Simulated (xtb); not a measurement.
**doublet AlBSiH4TeO+: GFN2-xTB**

We compute energy and gradient of doublet AlBSiH4TeO+. 

Program for the calculation: xtb 6.7.1.

21 further runs of the same task are left out: 21 set aside as unsound or not needed.

## (1) The structure to begin with

AlBSiH4TeO+: 9 atoms, total charge +1, spin state doublet. SMILES of the parent species: `O[B]1[SiH2][Al]1[TeH]`. The shape is that of a PBE0-D4/def2-TZVP optimisation. This is one conformer, not always the lowest. That shape belongs to the parent species and isn't relaxed for this state.

Bond lengths: O1–B2 1.345 Å, B2–Si3 1.950 Å, B2–Al4 2.101 Å, Si3–Al4 2.371 Å, Al4–Te5 2.550 Å, O1–H6 0.960 Å, Si3–H7 1.568 Å, Si3–H8 1.499 Å, Te5–H9 1.659 Å. Some angles: O1–B2–Si3 138.0°, O1–B2–Al4 145.6°, Si3–B2–Al4 71.5°, B2–Si3–Al4 57.2°, B2–Al4–Si3 51.3°, B2–Al4–Te5 165.1°, Si3–Al4–Te5 141.1°, B2–O1–H6 114.4°, B2–Si3–H7 90.8°, B2–Si3–H8 143.8°.

## (2) Energy and forces at GFN2-xTB

Input file xcontrol:

```
$chrg 1
$spin 1
$end
```

Input file coord:

```
$coord
      4.472981736989      1.360602809731     -1.310336094816  o
      2.339102997062      0.170264323829     -0.608869757354  b
      0.795007780630     -3.150929340201     -1.021963888198  si
     -1.575275697488      0.524021054359     -0.045542399603  al
     -5.966810238506      1.882356192740      1.398208359611  te
      4.406085432177      3.167369957485     -1.162937457095  h
     -0.896297100910     -2.706843700914      1.369106577291  h
      1.317328081477     -5.934873867000     -0.997964366415  h
     -4.725260174627      4.600727223014      2.347984709848  h
$end
```

On the command line:

```sh
$ xtb coord --json -I xcontrol --gfn 2 --grad > xtb.out 2> xtb.err
```

What it wrote:

```text
* xtb version 6.7.1
[...]
          :  # basis functions                  42          :
[...]
          :  # electrons                        25          :
[...]
          :  Hamiltonian                  GFN2-xTB          :
[...]
          :  net charge                          1          :
          :  unpaired electrons                  1          :
[...]
   *** convergence criteria satisfied after 24 iterations ***
[...]
         ::                     SUMMARY                     ::
         :::::::::::::::::::::::::::::::::::::::::::::::::::::
         :: total energy             -12.757763200568 Eh    ::
         :: gradient norm              0.086008611563 Eh/a0 ::
         :: HOMO-LUMO gap              2.082800678879 eV    ::
         ::.................................................::
         :: SCC energy               -12.838880800613 Eh    ::
         :: -> isotropic ES            0.125033976626 Eh    ::
         :: -> anisotropic ES         -0.008939160153 Eh    ::
         :: -> anisotropic XC         -0.014561196070 Eh    ::
         :: -> dispersion             -0.005123564400 Eh    ::
         :: repulsion energy           0.081117600045 Eh    ::
         :: add. restraining           0.000000000000 Eh    ::
         :: total charge               1.000000000000 e     ::
         :::::::::::::::::::::::::::::::::::::::::::::::::::::
[...]
        13        1.0018           -0.4945432             -13.4572 (HOMO)
        14                         -0.4180016             -11.3744 (LUMO)
[...]
     #   Z          covCN         q      C6AA      α(0)
     1   8 o        1.593    -0.352    19.979     6.032
     2   5 b        2.615     0.204    18.743     7.330
     3  14 si       3.626     0.461    98.730    19.064
     4  13 al       3.202     0.231    96.475    20.015
     5  52 te       1.839     0.053   417.247    37.755
     6   1 h        0.806     0.344     0.602     1.219
     7   1 h        1.379    -0.093     5.281     3.588
     8   1 h        0.906     0.021     2.729     2.584
     9   1 h        0.949     0.130     1.530     1.934
[...]
molecular dipole:
                 x           y           z       tot (Debye)
 q only:       -0.404       0.144      -0.311
   full:       -0.420      -0.135      -0.458       1.616
molecular quadrupole (traceless):
[...]
          | TOTAL ENERGY              -12.757763200568 Eh   |
          | GRADIENT NORM               0.086008611563 Eh/α |
          | HOMO-LUMO GAP               2.082800678879 eV   |
           -------------------------------------------------
[...]
```

Standard error:

```text
normal termination of xtb
```

Run time: 0.038 s. Hardware: 1 thread of Intel Xeon Platinum 8375C at 2.90GHz (Ice Lake), shared host.

## (3) Outcome

Level: GFN2-xTB.

| quantity | value |
| --- | --- |
| total energy | -12.75776 Eh |
| HOMO energy (partly filled) | -13.46 eV |
| LUMO energy | -11.37 eV |
| dispersion energy | -13.45 kJ/mol |
| largest force on an atom | 2.866 eV/Å |
| mean polarisability (D4 model) | 99.5 bohr³ |

What this shows: Mulliken charges run from -0.35 on O1 to +0.46 on Si3.
